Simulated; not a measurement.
**Co2S: a trial structure relaxed**

Aim: relax Co2S from this start, fluorite type (Fm-3m, No. 225), and see where it ends.

Method: DFT PBE, scalar-relativistic, plane waves, PAW.

## (1) The starting structure

The structure is cubic, space group Fm-3m (No. 225). The conventional cell has a = 5.440 Å, b = 5.440 Å, c = 5.440 Å, α = 90.00°, β = 90.00°, γ = 90.00°. Co (site symmetry -43m) is surrounded by 4 S at 2.36 Å. S (site symmetry m-3m) is surrounded by 8 Co at 2.36 Å.

Structure file:

```
CELL_PARAMETERS angstrom
0.00000 2.71981 2.71981
2.71981 0.00000 2.71981
2.71981 2.71981 0.00000
ATOMIC_POSITIONS crystal
Co 0.25000 0.25000 0.25000
Co 0.75000 0.75000 0.75000
S 0.00000 0.00000 0.00000
```

## (2) Probe: one point at the start

File input.yaml:

```yaml
crystal:
  lattice:
    - [0.0, 2.7198096877, 2.7198096877]
    - [2.7198096877, 0.0, 2.7198096877]
    - [2.7198096877, 2.7198096877, 0.0]
  atoms:
    - { symbol: Co, position: [0.25, 0.25, 0.25], spin: 3.0 }
    - { symbol: Co, position: [0.75, 0.75, 0.75], spin: 3.0 }
    - { symbol: S, position: [0.0, 0.0, 0.0] }
basis:
  ecutwfc: 420
kpoints:
  mp_grid: { grid: [6, 6, 6] }
hamiltonian:
  xc: pbe
scf:
  occupations: { method: gaussian, width: 0.1 }
  lower_state_search: "off"
output:
  forces: true
  stress: true
  eigenvalues: true
  populations: true
magnetization:
  spin_polarized: true
```

Launch:

```sh
$ dft run input.yaml --threads 1 --pin off --max-ram 2560MiB --backend cpu --events-out ev --progress --plain --runs-dir out
```

The program printed, shortened:

```text
[...]
SCF converged after 18 iterations
Magnetization: 0.3146 μB (20.1573 up, 19.8427 down)
Absolute magnetization: 0.3830 μB (∫|ρ↑−ρ↓|, with the PAW one-centre terms)
Spin contamination: 0.0084 ħ² per cell (⟨S²⟩ above its minimum at these occupations)
Per-site moments (μB) at R_I (Å): [(0.17115917570752218, 0.9716125167404784), (0.17115917570752204, 0.9716125167404782), (0.0022034025608639414, 0.9716125167404782)]
Free energy (F): -11154.421310 eV
[...]
E sigma→0 (E₀):  -11154.413752 eV
Entropy (-TS):   -0.015116 eV (-5.039 meV/atom)
Fermi energy:    14.109492 eV
[...]
--- Forces (eV/Å), atoms counted from 1 ---
  atom   1  Co    -0.00000000    -0.00000000    -0.00000000
  atom   2  Co     0.00000000     0.00000000    -0.00000000
  atom   3  S     -0.00000000     0.00000000     0.00000000
[...]
--- Stress (GPa, compression-positive) ---
      -23.092717       0.000000       0.000000
        0.000000     -23.092717      -0.000000
       -0.000000      -0.000000     -23.092717
  P = ⅓ Tr σ = -23.0927 GPa (-230.927 kbar)
--- Band table (eV; the first three rows and the last of 32) ---
[...]
--- Löwdin populations: 3 sites ---
  site symbol       q [e]    m [muB]
     0     Co     16.6215     0.1651
     1     Co     16.6215     0.1651
     2      S      6.1610     0.0073
  spilling = 0.014900 (of n_electrons = 40.000000)
```

Run time: 6.6 s. Hardware: 1 thread of Intel Xeon Platinum 8259CL at 2.50GHz (Skylake/Cascade Lake), shared host; peak memory 0.37 GiB.

By site:

| atom | moment in the atom's sphere (μB) | Löwdin electrons |
| --- | --- | --- |
| Co1 | 0.17 | 16.62 |
| Co2 | 0.17 | 16.62 |
| S3 | 0.00 | 6.16 |

The Löwdin counts miss 0.60 of the 40 electrons, which the atomic orbitals do not span, so they are no charges.

The probe gives pressure -23.1 GPa, largest force 0.00 eV/Å, gap on this mesh none (metal). With stress or forces this large, a rough relaxation on a coarse mesh goes ahead of the careful one.

## (3) A loose first relaxation

Changes to input.yaml since step 2:

```diff
@@ -6,4 +6,4 @@
   atoms:
-    - { symbol: Co, position: [0.25, 0.25, 0.25], spin: 3.0 }
-    - { symbol: Co, position: [0.75, 0.75, 0.75], spin: 3.0 }
+    - { symbol: Co, position: [0.25, 0.25, 0.25], spin: 0.19 }
+    - { symbol: Co, position: [0.75, 0.75, 0.75], spin: 0.19 }
     - { symbol: S, position: [0.0, 0.0, 0.0] }
@@ -25 +25,6 @@
   spin_polarized: true
+relax:
+  adjacent_minimum: "off"
+  f_tol: 0.04
+  max_steps: 70
+  cell: { stress_tol: 0.4 }
```

Launch:

```sh
$ dft run input.yaml --threads 1 --pin off --max-ram 2560MiB --backend cpu --events-out ev --progress --plain --runs-dir out
```

The program printed:

```text
Warning: RAYON_NUM_THREADS=1 ignored (pool sized by the plan → 1); use --threads N
Engine: dft, x86_64-unknown-linux-gnu
Pseudopotentials: kind: paw
Pseudopotential: Co, paw, valence charge 17, recommended cutoff 420 eV (normal), Co.paw
Pseudopotential: S, paw, valence charge 6, recommended cutoff 420 eV (normal), S.paw
Functional definition: PBE
  parameter kappa = 0.804
  parameter beta = 0.06672455060314922
  exchange = pbe_x(kappa = kappa, mu = beta*pi^2/3)
  correlation = pbe_c(beta = beta)
Crystal: 3 atoms, lattice volume = 40.239 Å³
Basis set: ecut = 420 eV, 749 PW (Γ), exchange–correlation on 54×54×54 points (8 copies of the dense FFT grid, shifted against one another)
Bands: 25, of which v1, the nominal top of the filled ones, is band 20 counted from 1 (19 counted from 0)
Symmetry: 48 space group operations
Space group: Fm-3m (ITA 225), of the structure as read, at distance tolerance 3.4e-5 Å
Magnetic group: BNS 225.116 (UNI 1618), of the structure as read, at distance tolerance 3.4e-5 Å
k-points: 16 of 216
Non-local potential: Co, projectors of the file, l = 0: 3, l = 1: 2, l = 2: 3, l = 3: 1
Non-local potential: S, projectors of the file, l = 0: 2, l = 1: 2, l = 2: 2
PAW form: soft (Blöchl's): semilocal exchange-correlation on the pseudo side does not see the compensation charge
PAW one-centre angular grid: Co, 590 points (default); XC on 64 Gauss nodes
PAW one-centre angular grid: S, 110 points (default); XC on 64 Gauss nodes
Initial density: superposition of atomic densities (chi_scale 0.1, normalization cell, long waves kept (reshape's long-wave potential 0.00 eV rms))
Starting moments: Σ|m| = 0.38 μB on 2 of 3 sites
Initial wavefunctions: pseudopotential atomic-orbital guess
Functional: x = pbe(κ = 0.804, μ = 0.2195149727645171), c = pbe(β = 0.06672455060314922)
SCF iter   1: F=—  HF=-11157.773881 eV  |F-HF|=—  |Δ(HF+E_count)|=         —  Δρ=1.36e-1 (↑1.27e-1 ↓1.36e-1)  dr2=2.27e1  dr2_m=9.54e-3  M=0.240 μB ∫|m|=0.244 μB  β_m=0.30  ethr=3.10e-3  ⟨swp⟩=5.3  Hψ=3065  notcnv=0
preconditioner: auto → Kerker (q_TF=auto, 2.726 Å⁻¹)  [metal: Δε(μ)=0.018 eV  Ē_g=7.306 eV  σ=0.100 eV  W_gap=0.10  n_scr=14 (ndim 8)  ℏωp=28.7 eV  f_vac=0.000  D(μ)=3.52/eV (n_scr^D=50)]
spin=Collinear: Kerker preconditioning applied to the charge; magnetization (m = ρ↑ − ρ↓) channel mixes plain (no charge-response kernel on spin).
SCF iter   2: F=—  HF=-11154.772794 eV  |F-HF|=—  |Δ(HF+E_count)|=    3.00e0  Δρ=2.79e-2 (↑2.79e-2 ↓2.77e-2)  dr2=6.19e-1  dr2_m=2.73e-3  M=0.253 μB ∫|m|=0.276 μB  β_m=0.30  ethr=3.10e-3  ⟨swp⟩=3.0  Hψ=1954  notcnv=0  defer=25
SCF iter   3: F=—  HF=-11154.540691 eV  |F-HF|=—  |Δ(HF+E_count)|=   2.32e-1  Δρ=1.72e-2 (↑1.59e-2 ↓1.72e-2)  dr2=4.30e-1  dr2_m=1.31e-3  M=0.258 μB ∫|m|=0.284 μB  β_m=1.00  ethr=1.55e-3  ⟨swp⟩=2.4  Hψ=1411  notcnv=0  defer=15
SCF iter   4: F=—  HF=-11154.412558 eV  |F-HF|=—  |Δ(HF+E_count)|=   1.28e-1  Δρ=9.33e-3 (↑6.22e-3 ↓9.33e-3)  dr2=7.07e-2  dr2_m=1.42e-3  M=0.285 μB ∫|m|=0.321 μB  β_m=1.00  ethr=1.08e-3  ⟨swp⟩=2.9  Hψ=1378  notcnv=0  defer=15
SCF iter   5: F=—  HF=-11154.423109 eV  |F-HF|=—  |Δ(HF+E_count)|=   1.06e-2  Δρ=5.86e-3 (↑4.75e-3 ↓5.86e-3)  dr2=3.63e-2  dr2_m=1.69e-4  M=0.293 μB ∫|m|=0.334 μB  β_m=1.00  ethr=1.77e-4  ⟨swp⟩=1.8  Hψ=1107  notcnv=0  defer=14
SCF iter   6: F=—  HF=-11154.415360 eV  |F-HF|=—  |Δ(HF+E_count)|=   7.75e-3  Δρ=2.54e-3 (↑2.54e-3 ↓1.98e-3)  dr2=2.89e-3  dr2_m=8.10e-5  M=0.297 μB ∫|m|=0.343 μB  β_m=0.30  ethr=9.08e-5  ⟨swp⟩=2.1  Hψ=1282  notcnv=0  defer=14
Mixer restart at iter 6: flushing history
spin-set hold released at iteration 6 (site moments contracting): the magnetisation degrees of freedom join the quasi-Newton model from the next iteration; the mixer history was flushed
SCF iter   7: F=—  HF=-11154.417522 eV  |F-HF|=—  |Δ(HF+E_count)|=   2.16e-3  Δρ=2.24e-3 (↑2.24e-3 ↓1.44e-3)  dr2=2.11e-3  dr2_m=1.57e-4  M=0.300 μB ∫|m|=0.349 μB  β_m=0.53  ethr=7.22e-6  ⟨swp⟩=2.1  Hψ=1004  notcnv=0  defer=14
SCF iter   8: F=—  HF=-11154.421150 eV  |F-HF|=—  |Δ(HF+E_count)|=   3.63e-3  Δρ=1.28e-3 (↑1.28e-3 ↓3.93e-4)  dr2=8.67e-4  dr2_m=1.41e-4  M=0.310 μB ∫|m|=0.369 μB  β_m=0.75  ethr=5.27e-6  ⟨swp⟩=2.0  Hψ=1480  notcnv=0  defer=14
SCF iter   9: F=—  HF=-11154.421532 eV  |F-HF|=—  |Δ(HF+E_count)|=   3.83e-4  Δρ=1.90e-3 (↑1.54e-3 ↓1.90e-3)  dr2=2.54e-3  dr2_m=1.52e-5  M=0.313 μB ∫|m|=0.379 μB  β_m=0.58  ethr=2.17e-6  ⟨swp⟩=2.0  Hψ=1426  notcnv=0  defer=14  recentre
SCF iter  10: F=—  HF=-11154.421216 eV  |F-HF|=—  |Δ(HF+E_count)|=   3.17e-4  Δρ=4.22e-4 (↑4.22e-4 ↓3.58e-4)  dr2=1.16e-4  dr2_m=4.22e-5  M=0.312 μB ∫|m|=0.376 μB  β_m=0.79  ethr=2.17e-6  ⟨swp⟩=2.7  Hψ=1396  notcnv=0  defer=14
SCF iter  11: F=—  HF=-11154.421302 eV  |F-HF|=—  |Δ(HF+E_count)|=   8.59e-5  Δρ=1.28e-4 (↑1.28e-4 ↓1.25e-4)  dr2=1.31e-5  dr2_m=2.38e-8  M=0.315 μB ∫|m|=0.384 μB  β_m=0.73  ethr=2.90e-7  ⟨swp⟩=2.0  Hψ=1096  notcnv=0  defer=14
SCF iter  12: F=—  HF=-11154.421309 eV  |F-HF|=—  |Δ(HF+E_count)|=   7.61e-6  Δρ=2.07e-5 (↑2.07e-5 ↓1.75e-5)  dr2=4.54e-7  dr2_m=6.00e-8  M=0.315 μB ∫|m|=0.384 μB  β_m=0.87  ethr=3.28e-8  ⟨swp⟩=2.2  Hψ=1112  notcnv=0  defer=14
iter 13 did not close the SCF: its close was put off for a magnetic moment that had not settled (scf_convergence_deferred on its scf_iter line)
SCF iter  13: F=-11154.421310 eV  HF=-11154.421310 eV  |F-HF|=2.31e-8  |Δ(HF+E_count)|=   4.02e-7  Δρ=9.72e-6 (↑9.72e-6 ↓5.11e-6)  dr2=6.42e-8  dr2_m=1.01e-8  M=0.315 μB ∫|m|=0.384 μB  β_m=0.93  ethr=2.50e-10  ⟨swp⟩=7.0  Hψ=3408  notcnv=0
iter 14 did not close the SCF: its close was put off for a magnetic moment that had not settled (scf_convergence_deferred on its scf_iter line)
SCF iter  14: F=-11154.421310 eV  HF=-11154.421310 eV  |F-HF|=7.93e-9  |Δ(HF+E_count)|=   4.05e-8  Δρ=4.79e-6 (↑4.79e-6 ↓2.68e-6)  dr2=1.19e-8  dr2_m=4.65e-10  M=0.315 μB ∫|m|=0.384 μB  β_m=0.97  ethr=1.61e-10  ⟨swp⟩=2.0  Hψ=2557  notcnv=0
SCF iter  15: F=-11154.421310 eV  HF=-11154.421310 eV  |F-HF|=4.18e-11  |Δ(HF+E_count)|=  8.53e-10  Δρ=3.84e-7 (↑3.84e-7 ↓3.66e-7)  dr2=1.17e-10  dr2_m=1.44e-11  M=0.315 μB ∫|m|=0.384 μB  ethr=2.97e-11  ⟨swp⟩=1.8  Hψ=2417  notcnv=0
SCF 1 converged in 15 iterations: F = -11154.421310 eV  dr2 = 1.17e-10
relax step   1: F+E_penalty+E_count = -11154.42130955 eV  Δ(F+E_penalty+E_count) = +0.000e0 eV  max|allowed force component| = 3.392e-17 eV/Å  Δτ_max = 0.0000 Å  P = -23.093 GPa  Ω = 40.239 Å³  (15 SCF iters, dr2 threshold 1.00e-7 eV, accepted)
[... 17 lines left out ...]
relax step   2: F+E_penalty+E_count = -11154.82516195 eV  Δ(F+E_penalty+E_count) = -4.039e-1 eV  max|allowed force component| = 1.573e-16 eV/Å  Δτ_max = 0.0000 Å  P = -14.102 GPa  Ω = 36.860 Å³  energy of the carried Pulay correction = +1.884e-3 eV  (8 SCF iters, dr2 threshold 3.00e-7 eV, accepted)
[... 17 lines left out ...]
relax step   3: F+E_penalty+E_count = -11154.93145688 eV  Δ(F+E_penalty+E_count) = -1.063e-1 eV  max|allowed force component| = 2.421e-16 eV/Å  Δτ_max = 0.0000 Å  P = +9.236 GPa  Ω = 32.581 Å³  energy of the carried Pulay correction = +4.523e-3 eV  (10 SCF iters, dr2 threshold 3.00e-7 eV, accepted)
[... 16 lines left out ...]
relax step   4: F+E_penalty+E_count = -11154.96652535 eV  Δ(F+E_penalty+E_count) = -3.507e-2 eV  max|allowed force component| = 2.853e-16 eV/Å  Δτ_max = 0.0000 Å  P = -1.394 GPa  Ω = 34.150 Å³  energy of the carried Pulay correction = +3.520e-3 eV  (9 SCF iters, dr2 threshold 3.00e-7 eV, accepted)
[... 13 lines left out ...]
relax step   5: F+E_penalty+E_count = -11154.96768385 eV  Δ(F+E_penalty+E_count) = -1.159e-3 eV  max|allowed force component| = 2.097e-16 eV/Å  Δτ_max = 0.0000 Å  P = -0.010 GPa  Ω = 33.920 Å³  energy of the carried Pulay correction = +3.665e-3 eV  (7 SCF iters, dr2 threshold 3.00e-7 eV, accepted)
[... 14 lines left out ...]
relax step   6: F+E_penalty+E_count = -11154.96416780 eV  Δ(F+E_penalty+E_count) = +3.516e-3 eV  max|allowed force component| = 2.128e-16 eV/Å  Δτ_max = 0.0000 Å  P = -0.009 GPa  Ω = 33.920 Å³  stress off target by 9.34e-3 GPa  SCF on the basis re-selected at this cell (its energy is not comparable with the rows above)  (7 SCF iters)
basis re-selected at this cell: Δ(F+E_penalty+E_count) = +3.516e-3 eV, ΔP = +0.000 GPa vs the last step (what re-selecting the basis moved, of the pressure what is left beyond the Pulay correction that the steps carried, after the strain that the cell walked since its last selection, with what the two solves' SCF thresholds leave and, on support functions, any second-order correction that the steps lacked; it is no measure of the basis error at this ecutwfc). The dense FFT grid was sized anew with the basis: this SCF ran on 25×25×25 points, the steps before it on 27×27×27, so part of this shift can come from that change (see relax.cell in the input reference). This SCF's stress stands 9.34e-3 GPa from its target on what of the cell is left free (relax.cell.stress_tol is 4.00e-1 GPa) and its largest allowed force component is 2.13e-16 eV/Å (relax.f_tol is 4.00e-2 eV/Å): within both
SCF converged after 7 iterations
Magnetization: 0.2984 μB (20.1492 up, 19.8508 down)
Absolute magnetization: 0.3511 μB (∫|ρ↑−ρ↓|, with the PAW one-centre terms)
Spin contamination: 0.0034 ħ² per cell (⟨S²⟩ above its minimum at these occupations)
Per-site moments (μB) at R_I (Å): [(0.1594903572389488, 0.9178351758471925), (0.15949035723894864, 0.9178351758471924), (0.0024626792625021448, 0.9178351758471924)]
Free energy (F): -11154.964168 eV
Harris-Foulkes:  -11154.964168 eV  (|F-HF|=1.82e-11)
Internal energy: -11154.951181 eV  (E = F + TS)
E sigma→0 (E₀):  -11154.957675 eV
Entropy (-TS):   -0.012987 eV (-4.329 meV/atom)
Fermi energy:    17.583057 eV
--- Per-component energies (eV) ---
  E_band       = -489.156536
  E_kinetic    = 1025.355582
  E_local      = -6609.726428  (includes V_loc(G=0)·N_el)
  E_nonlocal   = 948.540866
  E_hartree    = 2822.631364
  E_xc         = -417.075774
  E_vxc        = -500.875247  (∫ρ·V_xc dr)
  E_paw        = -3639.349654  (= ΣΔE_a)
  E_vpaw       = -997.713621  (= ΣTr[D̂ρ^β])
  E_aug_tail   = 0.000232  (compensation charges beyond the density's cutoff)
  E_ewald      = -5285.327370
  E_smearing   = -0.012987  (= −TS)
  E_closure    = 0.000000  (closes the sum)
  Σ components = -11154.964168   (vs F -11154.964168, Δ=0.00e0)
--- Forces (eV/Å), atoms counted from 1 ---
  atom   1  Co    -0.00000000    -0.00000000    -0.00000000
  atom   2  Co     0.00000000     0.00000000     0.00000000
  atom   3  S      0.00000000     0.00000000     0.00000000
  max |Σ_I F_I| component: 6.48e-17 eV/Å
--- Stress (GPa, compression-positive) ---
       -0.009345       0.000000       0.000000
        0.000000      -0.009345       0.000000
        0.000000       0.000000      -0.009345
  P = ⅓ Tr σ = -0.0093 GPa (-0.093 kbar)
--- Band table (eV; the first three rows and the last of 32) ---
  k-point 0 ↑: bands = ["-77.6990", "-77.6597", "-41.0708", "-41.0708", "-41.0708", "-40.9649", "-40.9649", "-40.9649", "0.3464", "10.4611", "10.4611", "10.4611", "13.5493", "13.5493", "16.5317", "16.5317", "16.5317", "17.3783", "17.3783", "18.0553", "19.4382", "19.4382", "19.4382", "21.6715", "21.6715"]
[... 3 lines left out ...]
--- Relaxed structure (5 steps of the walk, 5 accepted, 1 SCFs on fresh bases) ---
  F+E_penalty+E_count = -11154.96416780 eV   max|allowed force component| = 2.128e-16 eV/Å   (the final SCF, on the basis selected at the relaxed cell)
  cell:  # Å, volume = 33.9204 Å³
    - [5.146325696711684e-33, 2.569272173804044, 2.5692721738040443]
    - [2.569272173804044, 2.4521478473438635e-33, 2.5692721738040443]
    - [2.569272173804044, 2.569272173804044, 4.528511894235956e-33]
  atoms:
    - { symbol: Co, position: [0.25, 0.25, 0.25] }
    - { symbol: Co, position: [0.75, 0.75, 0.7500000000000002] }
    - { symbol: S, position: [-6.1255992888862576e-34, 9.324397010963834e-34, 5.103385489536716e-34] }
--- Löwdin populations: 3 sites ---
  site symbol       q [e]    m [muB]
     0     Co     16.6714     0.1537
     1     Co     16.6714     0.1537
     2      S      5.9969     0.0109
  spilling = 0.016511 (of n_electrons = 40.000000)
```

Run time: 25 s. Hardware: 1 thread of Intel Xeon Platinum 8259CL at 2.50GHz (Skylake/Cascade Lake), shared host; peak memory 0.38 GiB.

Relaxation path:

| step | energy from step 1 (eV/cell) | largest force component (eV/Å) | pressure (GPa) | volume (Å³) |
| --- | --- | --- | --- | --- |
| 1 | 0.0000 | 0.0000 | -23.09 | 40.24 |
| 2 | -0.4039 | 0.0000 | -14.10 | 36.86 |
| 3 | -0.5101 | 0.0000 | 9.24 | 32.58 |
| 4 | -0.5452 | 0.0000 | -1.39 | 34.15 |
| 5 | -0.5464 | 0.0000 | -0.01 | 33.92 |
| 6 | -0.5429 | 0.0000 | -0.01 | 33.92 |

Step 1 is the start. Step 6 repeats the geometry before it on a plane-wave basis chosen anew for that cell, so its energy need not be comparable with the rows above.

Lengths and angles in the start's conventional setting:

|  | before | after | change |
| --- | --- | --- | --- |
| a (Å) | 5.440 | 5.139 | -5.5 % |
| b (Å) | 5.440 | 5.139 | -5.5 % |
| c (Å) | 5.440 | 5.139 | -5.5 % |
| volume (Å³/atom) | 13.41 | 11.31 | -15.7 % |
| shortest distance (Å) | 2.355 | 2.225 | -5.5 % |
| space group (0.01 Å) | Fm-3m | Fm-3m | same |

The run keeps the 48 symmetry operations of the start, so it could not have lowered the symmetry.

Per atom:

| atom | moment in the atom's sphere (μB) | Löwdin electrons |
| --- | --- | --- |
| Co1 | 0.16 | 16.67 |
| Co2 | 0.16 | 16.67 |
| S3 | 0.00 | 6.00 |

The Löwdin counts miss 0.66 of the 40 electrons, which the atomic orbitals do not span, so they are no charges.

## (4) Full relaxation

File input.yaml:

```yaml
crystal:
  lattice:
    - [0.0, 2.5692721738, 2.5692721738]
    - [2.5692721738, 0.0, 2.5692721738]
    - [2.5692721738, 2.5692721738, 0.0]
  atoms:
    - { symbol: Co, position: [0.25, 0.25, 0.25], spin: 0.18 }
    - { symbol: Co, position: [0.75, 0.75, 0.75], spin: 0.18 }
    - { symbol: S, position: [0.0, 0.0, 0.0] }
basis:
  ecutwfc: 420
kpoints:
  mp_grid: { grid: [16, 16, 16] }
hamiltonian:
  xc: pbe
scf:
  occupations: { method: gaussian, width: 0.1 }
output:
  forces: true
  stress: true
  eigenvalues: true
  populations: true
magnetization:
  spin_polarized: true
relax:
  adjacent_minimum: "off"
  f_tol: 0.01
  max_steps: 80
  cell: { stress_tol: 0.05 }
```

Launch:

```sh
$ dft run input.yaml --threads 1 --pin off --max-ram 2560MiB --backend cpu --events-out ev --progress --plain --runs-dir out
```

The program printed, shortened:

```text
Warning: RAYON_NUM_THREADS=1 ignored (pool sized by the plan → 1); use --threads N
[...]
[... 4 set-up lines as earlier in the session ...]
[...]
Crystal: 3 atoms, lattice volume = 33.920 Å³
Basis set: ecut = 420 eV, 645 PW (Γ), exchange–correlation on 50×50×50 points (8 copies of the dense FFT grid, shifted against one another)
Bands: 25, of which v1, the nominal top of the filled ones, is band 20 counted from 1 (19 counted from 0)
[... 1 set-up line as earlier in the session ...]
Space group: Fm-3m (ITA 225), of the structure as read, at distance tolerance 3.2e-5 Å
Magnetic group: BNS 225.116 (UNI 1618), of the structure as read, at distance tolerance 3.2e-5 Å
k-points: 145 of 4096
[...]
Starting moments: Σ|m| = 0.36 μB on 2 of 3 sites
[...]
  P = ⅓ Tr σ = 0.0359 GPa (0.359 kbar)
--- Band table (eV; the first three rows and the last of 290) ---
[... band rows left out ...]
[...]
--- Relaxed structure (2 steps of the walk, 2 accepted, 1 SCFs on fresh bases) ---
  F+E_penalty+E_count = -11154.95570904 eV   max|allowed force component| = 3.084e-16 eV/Å   (the final SCF, on the basis selected at the relaxed cell)
  cell:  # Å, volume = 33.9253 Å³
    - [3.1846075205597414e-36, 2.569397930486617, 2.569397930486617]
    - [2.569397930486617, 5.413832784951564e-35, 2.569397930486617]
    - [2.569397930486617, 2.569397930486617, 3.184607520559744e-35]
  atoms:
    - { symbol: Co, position: [0.24999999999999997, 0.24999999999999997, 0.24999999999999997] }
    - { symbol: Co, position: [0.75, 0.75, 0.75] }
    - { symbol: S, position: [-1.1061825789822599e-36, -1.756878213677707e-36, 1.1061825789822599e-36] }
--- Löwdin populations: 3 sites ---
  site symbol       q [e]    m [muB]
     0     Co     16.6721     0.1197
     1     Co     16.6721     0.1197
     2      S      5.9950     0.0098
  spilling = 0.016523 (of n_electrons = 40.000000)
```

It took 70 s on 1 thread of Intel Xeon Platinum 8259CL at 2.50GHz (Skylake/Cascade Lake), shared host; peak memory 0.55 GiB.

Relaxation path:

| step | E - E(step 1) (eV/cell) | largest force component (eV/Å) | pressure (GPa) | volume (Å³) |
| --- | --- | --- | --- | --- |
| 1 | 0.0000 | 0.0000 | 0.07 | 33.92 |
| 2 | 0.0000 | 0.0000 | 0.04 | 33.93 |
| 3 | 0.0000 | 0.0000 | 0.04 | 33.93 |

Step 1 is the start. Step 3 repeats the geometry before it on a plane-wave basis chosen anew for that cell, so its energy need not be comparable with the rows above.

Lengths and angles in the start's conventional setting:

|  | before | after | change |
| --- | --- | --- | --- |
| a (Å) | 5.139 | 5.139 | 0.0 % |
| b (Å) | 5.139 | 5.139 | 0.0 % |
| c (Å) | 5.139 | 5.139 | 0.0 % |
| volume (Å³/atom) | 11.31 | 11.31 | 0.0 % |
| shortest distance (Å) | 2.225 | 2.225 | 0.0 % |
| space group (0.01 Å) | Fm-3m | Fm-3m | same |

The run keeps the 48 symmetry operations of the start, so it could not have lowered the symmetry.

By site:

| atom | moment in the atom's sphere (μB) | Löwdin electrons |
| --- | --- | --- |
| Co1 | 0.12 | 16.67 |
| Co2 | 0.12 | 16.67 |
| S3 | 0.00 | 5.99 |

The Löwdin counts miss 0.66 of the 40 electrons, which the atomic orbitals do not span, so they are no charges.

[end of part 1 of 2]
